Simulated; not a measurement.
Here is an input file for Sc2InC, space group P6_3/mmc. Write the same calculation for the Python package.

```yaml
crystal:
  lattice:
    - [3.35048, 0.0, 0.0]
    - [-1.67524, 2.9016, 0.0]
    - [0.0, 0.0, 15.32848]
  atoms:
    - { symbol: Sc, position: [0.6666666666667, 0.3333333333333, 0.58007] }
    - { symbol: Sc, position: [0.6666666666667, 0.3333333333333, 0.91993] }
    - { symbol: Sc, position: [0.3333333333333, 0.6666666666667, 0.08007] }
    - { symbol: Sc, position: [0.3333333333333, 0.6666666666667, 0.41993] }
    - { symbol: In, position: [0.6666666666667, 0.3333333333333, 0.25] }
    - { symbol: In, position: [0.3333333333333, 0.6666666666667, 0.75] }
    - { symbol: C, position: [0.0, 0.0, 0.5] }
    - { symbol: C, position: [0.0, 0.0, 0.0] }
accuracy: high
basis:
  ecutwfc: 326.5366349519
kpoints:
  mp_grid: { grid: [8, 8, 2] }
hamiltonian:
  xc: r2scan
scf:
  self_checks: low
  mixing: { algorithm: broyden, beta: 0.4, ndim: 12 }
  occupations: { method: fermi_dirac, width: 0.2 }
output:
  xc_energy_on_converged_density: [rpbe, pbe, revpbe]
  eigenvalues: true
```

On the command line:
```console
$ dft run input.yaml --threads 1 --pin off --max-ram 3072MiB --backend cpu --events-out ev --progress --plain --runs-dir out
Warning: basis.ecutwfc = 326.5366349519 eV is below the records' recommended 500 eV, and the density's cutoff is lower with it unless basis.ecutrho_ratio is high enough to keep the records' density cutoff: compare with a run at a higher cutoff
band count auto-derived: 49 (N_el = 78.0; filled up to band 39; 47 by the electrons, moments and atoms)
Engine: dft, x86_64-unknown-linux-gnu
Pseudopotentials: kind: paw
Pseudopotential: Sc, paw, valence charge 11, recommended cutoff 500 eV (meta_gga), Sc.paw
Pseudopotential: In, paw, valence charge 13, recommended cutoff 500 eV (meta_gga), In.paw
Pseudopotential: C, paw, valence charge 4, recommended cutoff 500 eV (meta_gga), C.paw
Functional definition: r2SCAN
  parameter k0 = 0.174
  parameter k1 = 0.065
  parameter a1 = 4.9479
  exchange = r2scan_x(k0 = k0, k1 = k1, a1 = a1)
  correlation = r2scan_c
Crystal: 8 atoms, lattice volume = 149.020 Å³
Basis set: ecut = 326.5366349519 eV, 1953 PW (Γ), exchange–correlation on 96×96×432 points (64 copies of the dense FFT grid, shifted against one another)
Bands: 49, of which v1, the nominal top of the filled ones, is band 39 counted from 1 (38 counted from 0)
Symmetry: 24 space group operations
Space group: P63/mmc (ITA 194), of the structure as read, at distance tolerance 5.3e-5 Å
k-points: 20 of 128
Non-local potential: Sc, projectors of the file, l = 0: 3, l = 1: 2, l = 2: 3, l = 3: 1
Non-local potential: In, projectors of the file, l = 0: 2, l = 1: 2, l = 2: 2, l = 3: 2
Non-local potential: C, projectors of the file, l = 0: 2, l = 1: 2, l = 2: 1
PAW form: soft (Blöchl's): semilocal exchange-correlation on the pseudo side does not see the compensation charge
PAW frozen core: Sc, regenerated for the run's functional (the file was generated under x = pbe(κ = 0.804, μ = 0.2195149727645171), c = pbe(β = 0.06672455060314922))
PAW frozen core: In, regenerated for the run's functional (the file was generated under x = pbe(κ = 0.804, μ = 0.2195149727645171), c = pbe(β = 0.06672455060314922))
PAW frozen core: C, regenerated for the run's functional (the file was generated under x = pbe(κ = 0.804, μ = 0.2195149727645171), c = pbe(β = 0.06672455060314922))
PAW one-centre angular grid: Sc, 590 points (default); XC on 160 Gauss nodes
PAW one-centre angular grid: In, 590 points (default); XC on 289 of its mesh's 2783 points in the sphere
PAW one-centre angular grid: C, 302 points (default); XC on 239 of its mesh's 2573 points in the sphere
Initial density: superposition of atomic densities (neutral atoms: chi_scale 0, normalization atom), corrected by the library's trained network
Initial wavefunctions: pseudopotential atomic-orbital guess
Functional: x = r2scan, c = r2scan; τ floored in thin density (d = 2e-4 eV/Å³)
Listed functional: x = rpbe, c = pbe(β = 0.06672455060314922)
Listed functional: x = pbe(κ = 0.804, μ = 0.2195149727645171), c = pbe(β = 0.06672455060314922)
Listed functional: x = revpbe(κ = 1.245, μ = 0.2195149727645171), c = pbe(β = 0.06672455060314922)
SCF iter   1: F=—  HF=-20294.752611 eV  |F-HF|=—  |Δ(HF+E_count)|=         —  Δρ=1.36e-2  dr2=4.54e-1  dr2_τ=2.57e-1  ethr=1.77e-3  ⟨swp⟩=5.5  Hψ=3802  notcnv=0
preconditioner: auto → Kerker (q_TF=auto, 2.449 Å⁻¹)  [metal: Δε(μ)=0.162 eV  Ē_g=11.041 eV  σ=0.200 eV  W_gap=0.20  n_scr=40 (ndim 12)  ℏωp=20.6 eV  f_vac=0.000  D(μ)=2.98/eV (n_scr^D=8)]
SCF iter   2: F=—  HF=-20294.906848 eV  |F-HF|=—  |Δ(HF+E_count)|=   1.54e-1  Δρ=7.30e-3  dr2=1.65e-1  dr2_τ=2.38e-3  ethr=5.82e-4  ⟨swp⟩=2.0  Hψ=1591  notcnv=0  κ⁻¹=1.0e0(r=1)
SCF iter   3: F=—  HF=-20294.887969 eV  |F-HF|=—  |Δ(HF+E_count)|=   1.89e-2  Δρ=3.29e-3  dr2=4.52e-2  dr2_τ=7.95e-4  ethr=2.12e-4  ⟨swp⟩=2.0  Hψ=1151  notcnv=0  κ⁻¹=1.4e-1(r=2)
SCF iter   4: F=—  HF=-20294.886961 eV  |F-HF|=—  |Δ(HF+E_count)|=   1.01e-3  Δρ=1.87e-3  dr2=1.85e-2  dr2_τ=2.18e-4  ethr=5.80e-5  ⟨swp⟩=1.2  Hψ=985  notcnv=0  κ⁻¹=9.8e-3(r=3)
SCF iter   5: F=—  HF=-20294.885937 eV  |F-HF|=—  |Δ(HF+E_count)|=   1.02e-3  Δρ=7.87e-4  dr2=1.36e-3  dr2_τ=1.24e-5  ethr=2.38e-5  ⟨swp⟩=2.0  Hψ=1122  notcnv=0  κ⁻¹=6.9e-4(r=4)
SCF iter   6: F=—  HF=-20294.885797 eV  |F-HF|=—  |Δ(HF+E_count)|=   1.41e-4  Δρ=5.08e-4  dr2=3.74e-4  dr2_τ=8.28e-6  ethr=1.74e-6  ⟨swp⟩=2.2  Hψ=1166  notcnv=0  κ⁻¹=2.4e-4(r=5)
SCF iter   7: F=—  HF=-20294.885775 eV  |F-HF|=—  |Δ(HF+E_count)|=   2.23e-5  Δρ=2.13e-4  dr2=4.71e-5  dr2_τ=2.81e-6  ethr=4.79e-7  ⟨swp⟩=2.0  Hψ=1247  notcnv=0  κ⁻¹=2.2e-5(r=6)
SCF iter   8: F=—  HF=-20294.885785 eV  |F-HF|=—  |Δ(HF+E_count)|=   1.09e-5  Δρ=6.15e-5  dr2=9.32e-6  dr2_τ=2.60e-7  ethr=6.04e-8  ⟨swp⟩=3.0  Hψ=1919  notcnv=0  κ⁻¹=2.6e-6(r=7)
SCF iter   9: F=—  HF=-20294.885787 eV  |F-HF|=—  |Δ(HF+E_count)|=   1.63e-6  Δρ=2.96e-5  dr2=1.07e-6  dr2_τ=5.50e-8  ethr=1.19e-8  ⟨swp⟩=2.0  Hψ=1239  notcnv=0  κ⁻¹=8.4e-7(r=8)
SCF iter  10: F=—  HF=-20294.885788 eV  |F-HF|=—  |Δ(HF+E_count)|=   6.74e-7  Δρ=1.20e-5  dr2=3.10e-7  dr2_τ=5.26e-9  ethr=1.37e-9  ⟨swp⟩=2.0  Hψ=1449  notcnv=0  κ⁻¹=6.4e-8(r=9)
SCF iter  11: F=-20294.885788 eV  HF=-20294.885788 eV  |F-HF|=1.87e-8  |Δ(HF+E_count)|=   1.39e-7  Δρ=5.89e-6  dr2=4.41e-8  dr2_τ=2.14e-9  ethr=1.28e-10  ⟨swp⟩=4.9  Hψ=2469  notcnv=0
SCF 1 converged in 11 iterations: F = -20294.885788 eV  dr2 = 4.41e-8
  greatest PAW one-centre occupation: 0.998 electrons in one spin orbital (limit 2), on the Sc atom at site 3 (counted from 0), in its partial waves of l = 0
SCF converged after 11 iterations
Stability not checked: this state was not tested for a lower state beside it, because the mixer in use, unlike msr1, does not test its closes by its own steps (another_mixer; see scf.mixing.algorithm and scf.lower_state_search)
Free energy (F): -20294.885788 eV
Harris-Foulkes:  -20294.885788 eV  (|F-HF|=1.87e-8)
Internal energy: -20294.428482 eV  (E = F + TS)
E sigma→0 (E₀):  -20294.657135 eV
Entropy (-TS):   -0.457306 eV (-57.163 meV/atom)
Fermi energy:    10.418570 eV
--- Per-component energies (eV) ---
  E_band       = -666.999012
  E_kinetic    = 1709.499430
  E_local      = -5495.062386  (includes V_loc(G=0)·N_el)
  E_nonlocal   = 1104.881794
  E_hartree    = 1993.604895
  E_xc         = -903.419148
  E_vxc        = -918.866876  (∫ρ·V_xc dr)
  E_paw        = -12419.372162  (= ΣΔE_a)
  E_vpaw       = -1114.047436  (= ΣTr[D̂ρ^β])
  E_aug_tail   = 0.000312  (compensation charges beyond the density's cutoff)
  E_vtau       = 59.390699  (kinetic-family band-sum trace: ∫τ·v_τ [+ j·A + Jᵃ·Aᵃ] dr)
  E_ewald      = -6285.488793
  E_core_change = 0.927577  (= ΣΔE_core)
  E_smearing   = -0.457306  (= −TS)
  E_closure    = -0.000000  (closes the sum)
  Σ components = -20294.885788   (vs F -20294.885788, Δ=0.00e0)
--- E_xc of listed functionals on the converged density (eV per cell; not total energies) ---
  on the closing iteration's output density plus the core of the run's pseudopotentials (for a meta-GGA, its output tau too, plus the cores' where a run under it adds that), as the run's own E_xc is; on PAW an entry holds the one-centre parts besides; self-consistent for r2scan alone
  E_xc = -13293.087448  rpbe
  E_xc = -13256.417165  pbe
  E_xc = -13282.620546  revpbe
--- Band table (eV; the first three rows and the last of 20) ---
  k-point 0: bands = ["-40.5867", "-40.5866", "-40.5324", "-40.5324", "-18.4428", "-18.4408", "-18.1217", "-18.1202", "-18.1014", "-18.1014", "-18.1013", "-18.1013", "-18.0592", "-18.0592", "-18.0591", "-18.0591", "-4.3143", "-4.3143", "-4.3143", "-4.3143", "-4.2561", "-4.2543", "-4.0568", "-4.0568", "-4.0565", "-4.0565", "-0.1408", "-0.0754", "2.2911", "2.5502", "5.9942", "7.0316", "7.9190", "9.1275", "9.1275", "9.1376", "9.1376", "9.2345", "12.0878", "12.4955", "12.6662", "12.6662", "12.6767", "12.6767", "13.5101", "13.5101", "13.5866", "13.5866", "14.3806"]
  k-point 1: bands = ["-40.5867", "-40.5867", "-40.5325", "-40.5325", "-18.4419", "-18.4419", "-18.1211", "-18.1211", "-18.1014", "-18.1014", "-18.1014", "-18.1014", "-18.0592", "-18.0592", "-18.0592", "-18.0592", "-4.3143", "-4.3143", "-4.3143", "-4.3143", "-4.2558", "-4.2558", "-4.0567", "-4.0567", "-4.0567", "-4.0567", "-0.1090", "-0.1090", "2.4163", "2.4163", "6.3907", "6.3907", "8.6769", "8.6769", "9.1325", "9.1325", "9.1325", "9.1325", "12.3227", "12.3227", "12.6717", "12.6717", "12.6717", "12.6717", "13.5474", "13.5474", "13.5474", "13.5474", "14.3833"]
  k-point 2: bands = ["-40.5802", "-40.5802", "-40.5297", "-40.5297", "-18.4313", "-18.4297", "-18.1669", "-18.1661", "-18.1167", "-18.1166", "-18.1043", "-18.1036", "-18.0906", "-18.0905", "-18.0624", "-18.0623", "-4.3296", "-4.3295", "-4.2717", "-4.2716", "-4.2229", "-4.2218", "-4.0869", "-4.0866", "-4.0631", "-4.0628", "0.0248", "0.0761", "2.5902", "2.7993", "6.3108", "7.2859", "7.8119", "8.7416", "9.1184", "9.1522", "9.1601", "9.3788", "12.0949", "12.2058", "12.2060", "12.5720", "12.8360", "12.8597", "12.9711", "13.3254", "13.4299", "13.5459", "14.3827"]
  k-point 19: bands = ["-40.5284", "-40.5284", "-40.5210", "-40.5210", "-18.3862", "-18.3862", "-18.3549", "-18.3549", "-18.3032", "-18.3032", "-18.2060", "-18.2060", "-18.1423", "-18.1423", "-18.1320", "-18.1320", "-4.2789", "-4.2789", "-4.2151", "-4.2151", "-4.1612", "-4.1612", "-4.1345", "-4.1345", "-4.0391", "-4.0391", "1.0418", "1.0418", "7.2401", "7.2401", "7.4885", "7.4885", "8.1602", "8.1602", "8.5445", "8.5445", "9.1377", "9.1377", "10.2189", "10.2189", "10.5823", "10.5823", "12.0068", "12.0068", "12.7910", "12.7910", "13.8125", "13.8125", "14.1347"]
```

Script `scf.py`:
```python
import dft


def main() -> None:
    lattice = dft.Lattice.of(
        (3.35048, 0.0, 0.0),
        (-1.67524, 2.9016, 0.0),
        (0.0, 0.0, 15.32848),
    )
    sites = [
        ('Sc', (2 / 3, 1 / 3, 0.58007)),
        ('Sc', (2 / 3, 1 / 3, 0.91993)),
        ('Sc', (1 / 3, 2 / 3, 0.08007)),
        ('Sc', (1 / 3, 2 / 3, 0.41993)),
        ('In', (2 / 3, 1 / 3, 0.25)),
        ('In', (1 / 3, 2 / 3, 0.75)),
        ('C', (0.0, 0.0, 0.5)),
        ('C', (0.0, 0.0, 0.0)),
    ]
    cell = dft.Crystal(lattice=lattice)
    for symbol, position in sites:
        cell = cell.atom(symbol, position)

    model = (
        cell.calculation()
        .kpoints(8, 8, 2)
        .mixing('broyden', ndim=12, beta=0.4)
        .basis(12 * dft.Ha)
        .accuracy('high')
        .occupations('Fermi-Dirac', width=0.2)
        .scf(self_checks='low')
        .functional('r2SCAN')
        .band_table()
        .xc_energy_on_converged_density(['rpbe', 'pbe', 'revpbe'])
    )
    session = model.session()
    planned = session.plan(threads=1)
    out = planned.execute()
    report = out.report

    n_atoms = len(report['lattice']['sites'])
    print('F =', round(report['free_energy_ev'], 4), 'eV for', n_atoms, 'atoms')
    print('E(sigma -> 0) =', round(report['energy_sigma0_ev'], 4), 'eV, TS =', round(report['entropy_ts_ev'], 5), 'eV')
    print('closed by', report['closed_by'], 'after', report['n_iterations'], 'iterations')

    gap = None if 'band_edges_ev' not in report else report['band_edges_ev'][1] - report['band_edges_ev'][0]
    print('gap on the k mesh:', 'none reported' if gap is None else f'{gap:.3f} eV')

    print('band  energy (eV)  occupation, at k =', report['kpoints_frac'][0])
    for band, (e, occ) in enumerate(zip(report['eigenvalues_ev'][0], report['occupations'][0]), start=1):
        print(f'{band:4d} {e:12.4f} {occ:9.4f}')

    for entry in report.get('xc_energy_on_converged_density', []):
        print(entry['functional'], {k: round(v, 3) for k, v in entry.items() if isinstance(v, float)})


if __name__ == '__main__':
    main()
```

`python scf.py` gives:
```text
DeckWarning: basis.ecutwfc = 326.536634951856 eV is below the records' recommended 500 eV, and the density's cutoff is lower with it unless basis.ecutrho_ratio is high enough to keep the records' density cutoff: compare with a run at a higher cutoff
F = -20294.8858 eV for 8 atoms
E(sigma -> 0) = -20294.6571 eV, TS = 0.45731 eV
closed by deck_thresholds after 11 iterations
gap on the k mesh: none reported
band  energy (eV)  occupation, at k = [0.0, 0.0, 0.0]
   1     -40.5867    2.0000
   2     -40.5866    2.0000
   3     -40.5324    2.0000
   4     -40.5324    2.0000
   5     -18.4428    2.0000
   6     -18.4408    2.0000
   7     -18.1217    2.0000
   8     -18.1202    2.0000
   9     -18.1014    2.0000
  10     -18.1014    2.0000
  11     -18.1013    2.0000
  12     -18.1013    2.0000
  13     -18.0592    2.0000
  14     -18.0592    2.0000
  15     -18.0591    2.0000
  16     -18.0591    2.0000
  17      -4.3143    2.0000
  18      -4.3143    2.0000
  19      -4.3143    2.0000
  20      -4.3143    2.0000
  21      -4.2561    2.0000
  22      -4.2543    2.0000
  23      -4.0568    2.0000
  24      -4.0568    2.0000
  25      -4.0565    2.0000
  26      -4.0565    2.0000
  27      -0.1408    2.0000
  28      -0.0754    2.0000
  29       2.2911    2.0000
  30       2.5502    2.0000
  31       5.9942    2.0000
  32       7.0316    2.0000
  33       7.9190    2.0000
  34       9.1275    1.9969
  35       9.1275    1.9969
  36       9.1376    1.9967
  37       9.1376    1.9967
  38       9.2345    1.9946
  39      12.0878    0.0005
  40      12.4955    0.0001
  41      12.6662    0.0000
  42      12.6662    0.0000
  43      12.6767    0.0000
  44      12.6767    0.0000
  45      13.5101    0.0000
  46      13.5101    0.0000
  47      13.5866    0.0000
  48      13.5866    0.0000
  49      14.3806    0.0000
rpbe {'e_xc_with_core_ev': -13293.087}
pbe {'e_xc_with_core_ev': -13256.417}
revpbe {'e_xc_with_core_ev': -13282.621}
```
(Warnings from the package without file and line.)

Reading the output:
- The settings weren't tested for convergence.
- The cutoff lies under the one recommended for these potentials.
- The computed bands are complete only to about 3.3 eV above the Fermi level.
- The mesh is modest for a metal, so energies can be off by several to tens of meV an atom and pressures by half a GPa or more; differences at equal mesh fare better.
- This cell is a computed structure, which may not be the phase found in nature.
- Levels are Kohn-Sham eigenvalues on this mesh, without spin-orbit coupling.

(Lines on the test bed's own set-up are left out of the output.)

Cost: 3 timed runs behind this (inputs of 8 atoms) needed 6.2 to 6.6 s of wall time each, on one thread (processor not recorded). The program was a development build.
